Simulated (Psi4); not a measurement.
# DSD-PBEP86/6-31G(d) (density fitting for correlation, spherical functions) run of GaSiH4OF (SMILES [F][GaH][O][SiH3])

Aim: the energy change on altering one bond length of GaSiH4OF at DSD-PBEP86/6-31G* (density fitting for correlation, spherical functions), from 2 runs. 

The results are computed with Psi4 1.11.

9 further runs of the same task are left out: 7 that didn't finish, 2 set aside as unsound or not needed.

### 1 Starting point

The species is GaSiH4OF (8 atoms), meant as a singlet with charge 0. SMILES: `[F][GaH][O][SiH3]`. Geometry: relaxed at PBE0-D4/def2-TZVP. This is one conformer, not always the lowest.

Bond lengths: F1–Ga2 1.751 Å, Ga2–O3 1.763 Å, O3–Si4 1.639 Å, Ga2–H5 1.537 Å, Si4–H6 1.485 Å, Si4–H7 1.487 Å, Si4–H8 1.487 Å. Angles: F1–Ga2–O3 113.0°, Ga2–O3–Si4 138.2°, F1–Ga2–H5 121.9°, O3–Ga2–H5 125.1°, O3–Si4–H6 108.0°, O3–Si4–H7 111.0°, O3–Si4–H8 111.0°, H6–Si4–H7 109.1°, H6–Si4–H8 109.1°, H7–Si4–H8 108.7°.

### 2 The energy at DSD-PBEP86/6-31G(d) (density fitting for correlation, spherical functions)

Contents of fgah4osi.py:

```python
import psi4

psi4.set_memory(2200000000)
psi4.set_num_threads(1)
psi4.core.set_output_file('output.dat', False)

geom = psi4.geometry("""
F      1.61968426     2.78167686     3.48881237
Ga     2.50180842     2.30584382     0.33542639
O      0.60886976     0.04686521    -1.21698362
Si    -1.80053105    -1.78730297    -0.56521708
H      4.71127620     3.74959458    -0.87513217
H     -2.43302239    -3.24503770    -2.87843083
H     -1.16898458    -3.57970820     1.50592275
H     -4.03891165    -0.27174262     0.20560220
units au
symmetry c1
no_reorient
no_com
""")

options = {'basis': '6-31G*', 'puream': True, 'e_convergence': 1e-09, 'd_convergence': 1e-08, 'scf_type': 'pk', 'dft_radial_points': 99, 'dft_spherical_points': 590, 'num_frozen_docc': 16}
psi4.set_options(options)

e, wfn = psi4.energy('dsd-pbep86', molecule=geom, return_wfn=True)
print(f'dsd-pbep86 energy: {e:.10f} Eh')
```

The run is started by

```bash
$ python fgah4osi.py
```

output.dat:

```text
[...]
  Running in c1 symmetry.
[...]
  Nuclear repulsion =  350.543607697449147
[...]
  Multiplicity = 1
[...]
  Nalpha       = 33
  Nbeta        = 33
[...]
    Number of basis functions: 86
[...]
   @RKS iter   1: -2388.39215583634086   -3.08337e+00   3.09663e-02 ADIIS/DIIS
[...]
   @RKS iter  12: -2389.84495616355753   -3.18323e-12   2.81793e-09 DIIS
[...]
    Orbital Energies [Eh]
    ---------------------
    Doubly Occupied:
       1A   -376.681632     2A    -67.849588     3A    -47.460703
       4A    -41.934663     5A    -41.930148     6A    -41.929877
       7A    -25.685833     8A    -20.064432     9A     -6.157148
      10A     -5.846212    11A     -4.318818    12A     -4.310905
      13A     -4.310072    14A     -4.036826    15A     -4.035405
      16A     -4.035382    17A     -1.387363    18A     -1.213712
      19A     -1.123884    20A     -1.121556    21A     -1.121006
      22A     -1.116844    23A     -1.099734    24A     -0.675385
      25A     -0.597413    26A     -0.539922    27A     -0.531071
      28A     -0.526182    29A     -0.492713    30A     -0.489247
      31A     -0.459078    32A     -0.406897    33A     -0.405108
[...]
  @RKS Final Energy: -2389.84495616355753
   => Energetics <=
    Nuclear Repulsion Energy =            350.5436076974491471
    One-Electron Energy =               -4029.6563650304065050
    Two-Electron Energy =                1322.3575282405774942
    DFT Exchange-Correlation Energy =     -33.0897270711779896
    Empirical Dispersion Energy =           0.0000000000000000
    VV10 Nonlocal Energy =                  0.0000000000000000
    Total Energy =                      -2389.8449561635575265
[...]
 Multipole Moments:
 ------------------------------------------------------------------------------------
     Multipole            Electronic (a.u.)      Nuclear  (a.u.)        Total (a.u.)
 ------------------------------------------------------------------------------------
 L = 1.  Multiply by 2.5417464519 to convert [e a0] to [Debye]
 Dipole X            :        -68.4180160           68.8671003            0.4490843
 Dipole Y            :        -68.3231982           68.5220363            0.1988382
 Dipole Z            :        -22.5946266           22.1065833           -0.4880433
 Magnitude           :                                                    0.6923869
[...]
```

On the terminal:

```text
dsd-pbep86 energy: -2390.1956903609 Eh
```

Wall time 10 s (1 thread of Intel Xeon 6975P-C (Granite Rapids), shared host); peak memory 1.1 GiB.

### 3 The distorted shape at the same level

Contents of fgah4osi.json:

```json
{
 "schema_name": "qcschema_input",
 "schema_version": 1,
 "molecule": {
  "schema_name": "qcschema_molecule",
  "schema_version": 2,
  "symbols": ["F", "Ga", "O", "Si", "H", "H", "H", "H"],
  "geometry": [1.9811473, 3.05684177, 3.39103227, 2.86327145, 2.58100873, 0.23764629, 0.97033279, 0.32203012, -1.31476372, -1.80053105, -1.78730297, -0.56521708, 5.07273923, 4.02475949, -0.97291227, -2.43302239, -3.2450377, -2.87843083, -1.16898458, -3.5797082, 1.50592275, -4.03891165, -0.27174262, 0.2056022],
  "molecular_charge": 0,
  "molecular_multiplicity": 1,
  "fix_symmetry": "c1"
 },
 "driver": "energy",
 "model": {
  "method": "dsd-pbep86",
  "basis": "6-31G*"
 },
 "keywords": {
  "puream": true,
  "e_convergence": 1e-09,
  "d_convergence": 1e-08,
  "scf_type": "pk",
  "dft_radial_points": 99,
  "dft_spherical_points": 590,
  "num_frozen_docc": 16
 }
}
```

The run is started by

```bash
$ psi4 --qcschema fgah4osi.json -n 1 --memory 2200MB
```

stdout:

```text
[...]
  Running in c1 symmetry.
[...]
  Nuclear repulsion =  338.897794324210281
[...]
  Multiplicity = 1
[...]
  Nalpha       = 33
  Nbeta        = 33
[...]
    Number of basis functions: 86
[...]
   @RKS iter   1: -2388.34664557462020   -3.28876e+00   3.10205e-02 DIIS/ADIIS
[...]
   @RKS iter  12: -2389.81997688815545   -7.27596e-12   6.01020e-09 DIIS
[...]
    Orbital Energies [Eh]
    ---------------------
    Doubly Occupied:
       1A   -376.664391     2A    -67.880863     3A    -47.443582
       4A    -41.917512     5A    -41.913064     6A    -41.912705
       7A    -25.673523     8A    -20.055749     9A     -6.139964
      10A     -5.872983    11A     -4.301604    12A     -4.293790
      13A     -4.292799    14A     -4.062853    15A     -4.062405
      16A     -4.062372    17A     -1.375674    18A     -1.170271
      19A     -1.106791    20A     -1.104304    21A     -1.103736
      22A     -1.099313    23A     -1.070667    24A     -0.670511
      25A     -0.587720    26A     -0.523220    27A     -0.514129
      28A     -0.510712    29A     -0.469833    30A     -0.468586
      31A     -0.442125    32A     -0.410132    33A     -0.407033
[...]
  @RKS Final Energy: -2389.81997688815545
   => Energetics <=
    Nuclear Repulsion Energy =            338.8977943242102810
    One-Electron Energy =               -4006.9515865696616856
    Two-Electron Energy =                1311.2983555535070082
    DFT Exchange-Correlation Energy =     -33.0645401962109062
    Empirical Dispersion Energy =           0.0000000000000000
    VV10 Nonlocal Energy =                  0.0000000000000000
    Total Energy =                      -2389.8199768881554519
[...]
 Multipole Moments:
 ------------------------------------------------------------------------------------
     Multipole            Electronic (a.u.)      Nuclear  (a.u.)        Total (a.u.)
 ------------------------------------------------------------------------------------
 L = 1.  Multiply by 2.5417464519 to convert [e a0] to [Debye]
 Dipole X            :          9.3456254           -9.3424931            0.0031323
 Dipole Y            :          9.1182848           -9.2909701           -0.1726853
 Dipole Z            :          2.5348918           -2.9832268           -0.4483350
 Magnitude           :                                                    0.4804522
[...]
```

The result, in JSON:

```text
{
 "driver": "energy",
 "model": {
  "method": "dsd-pbep86",
  "basis": "6-31G*"
 },
 "success": true,
 "return_result": -2390.1758721390893,
 "properties": {
  "calcinfo_nbasis": 86,
  "calcinfo_nmo": 86,
  "calcinfo_nalpha": 33,
  "calcinfo_nbeta": 33,
  "calcinfo_natom": 8,
  "nuclear_repulsion_energy": 338.8977943242103,
  "return_energy": -2390.1758721390893,
  "scf_one_electron_energy": -4006.9515865696617,
  "scf_two_electron_energy": 1311.298355553507,
  "scf_xc_energy": -33.064540196210906,
  "scf_dipole_moment": [0.0031323151185169706, -0.1726852995607988, -0.44833501222520766],
  "scf_total_energy": -2389.8199768881555,
  "scf_iterations": 12
 }
}
```

Wall time 11 s (1 thread of Intel Xeon 6975P-C (Granite Rapids), shared host); peak memory 1.1 GiB.

### 4 What came out

Level: DSD-PBEP86/6-31G* (density fitting for correlation, spherical functions), 16 core orbitals frozen.

```
                                                          quantity           value
                                         first shape: total energy  -2390.19569 Eh
                    first shape: HOMO energy (SCF part's orbitals)       -11.02 eV
                    first shape: LUMO energy (SCF part's orbitals)         0.55 eV
                  first shape: HOMO–LUMO gap (SCF part's orbitals)        11.58 eV
                                     distorted shape: total energy  -2390.17587 Eh
                distorted shape: HOMO energy (SCF part's orbitals)       -11.08 eV
                distorted shape: LUMO energy (SCF part's orbitals)         0.89 eV
              distorted shape: HOMO–LUMO gap (SCF part's orbitals)        11.97 eV
energy change with the O3–Si4 bond stretched from 1.639 to 1.885 Å        0.539 eV
```

In words: With the O3–Si4 bond stretched from 1.639 to 1.885 Å the energy rises by 0.54 eV (52.0 kJ/mol). The first shape isn't relaxed at this level, so the change isn't measured from a minimum.
